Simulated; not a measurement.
This script for an active-space calculation of BClH2Se, SMILES ClB[SeH] with the DFT code, driven from Python holds a mistake.

`run_cas.py`
```python
"""Active-space calculation on BClH2Se."""

import dft as az


def main() -> None:
    geometry_ang = [
        ("Cl", (-2.0099, -0.1438, 0.3269)),
        ("B", (-0.3428, -0.45, -0.2501)),
        ("Se", (0.9086, 1.0728, -0.5812)),
        ("H", (0.089, -1.5513, -0.4158)),
        ("H", (1.405, 0.9987, 0.8788)),
    ]
    system = az.Crystal.molecule()
    for symbol, xyz in geometry_ang:
        system = system.atom(symbol, xyz)

    setup = system.calculation()
    setup = setup.basis(gaussian="def2-SVP")
    setup = setup.charge(-1)
    setup = setup.correlation(active_electrons=2, active_orbitals=3)
    for method in [None, "sc_nevpt2"]:
        rep = (setup if method is None else setup.correlation(method)).run().report
        space = rep["configurations"]
        state = space["states"][0]
        print(method or "casscf", f"total {rep['free_energy_ev'] / 27.211386246:.6f} Ha, active-space state {state['energy']['hartree']:.6f} Ha, mean field {rep['reference_energy_ev'] / 27.211386246:.6f} Ha")
        print("  determinants", state["n_determinants"], " natural occupations", [round(n, 3) for n in space["natural_occupations"]])


if __name__ == "__main__":
    main()
```

Output of `python run_cas.py`:
```text
Traceback (most recent call last):
  File "run_cas.py", line 31, in <module>
    main()
    ~~~~^^
  File "run_cas.py", line 23, in main
    rep = (setup if method is None else setup.correlation(method)).run().report
          ~~~~~~~~~~~~~~~~~~~~~~~~~~~~~~~~~~~~~~~~~~~~~~~~~~~~~~~~~~~~^^
  ...
dft.GaussianBasisError: 2 electrons in 3 orbitals form no window around the highest filled level of the reference
```
(Library frames cut from the traceback.)

What is wrong, and how is it mended?

The fault: the net charge is wrong for this system. The change:

The script, `run_cas.py`:
```python
"""Active-space calculation on BClH2Se."""

import dft as az


def main() -> None:
    geometry_ang = [
        ("Cl", (-2.0099, -0.1438, 0.3269)),
        ("B", (-0.3428, -0.45, -0.2501)),
        ("Se", (0.9086, 1.0728, -0.5812)),
        ("H", (0.089, -1.5513, -0.4158)),
        ("H", (1.405, 0.9987, 0.8788)),
    ]
    system = az.Crystal.molecule()
    for symbol, xyz in geometry_ang:
        system = system.atom(symbol, xyz)

    setup = system.calculation()
    setup = setup.basis(gaussian="def2-SVP")
    setup = setup.correlation(active_electrons=2, active_orbitals=3)
    for method in [None, "sc_nevpt2"]:
        rep = (setup if method is None else setup.correlation(method)).run().report
        space = rep["configurations"]
        state = space["states"][0]
        print(method or "casscf", f"total {rep['free_energy_ev'] / 27.211386246:.6f} Ha, active-space state {state['energy']['hartree']:.6f} Ha, mean field {rep['reference_energy_ev'] / 27.211386246:.6f} Ha")
        print("  determinants", state["n_determinants"], " natural occupations", [round(n, 3) for n in space["natural_occupations"]])


if __name__ == "__main__":
    main()
```

The mended script runs so:

Output of `python run_cas.py`:
```text
casscf total -2884.786835 Ha, active-space state -2884.786835 Ha, mean field -2884.764918 Ha
  determinants 9  natural occupations [1.964, 0.032, 0.005]
sc_nevpt2 total -2885.217487 Ha, active-space state -2884.786831 Ha, mean field -2884.764918 Ha
  determinants 9  natural occupations [1.964, 0.032, 0.005]
```

Reading the output:
- Total energies depend on the basis set; only differences at equal settings carry meaning.
- The geometry is a force-field or estimated start, not a minimum of this method, and the basis set is short of its limit. The active space starts as a window about the frontier orbitals and is then optimised, not chosen by chemistry.
- The whole script took 16 s on 1 thread of Arm Neoverse V1 (shared host), peak memory 0.24 GiB.
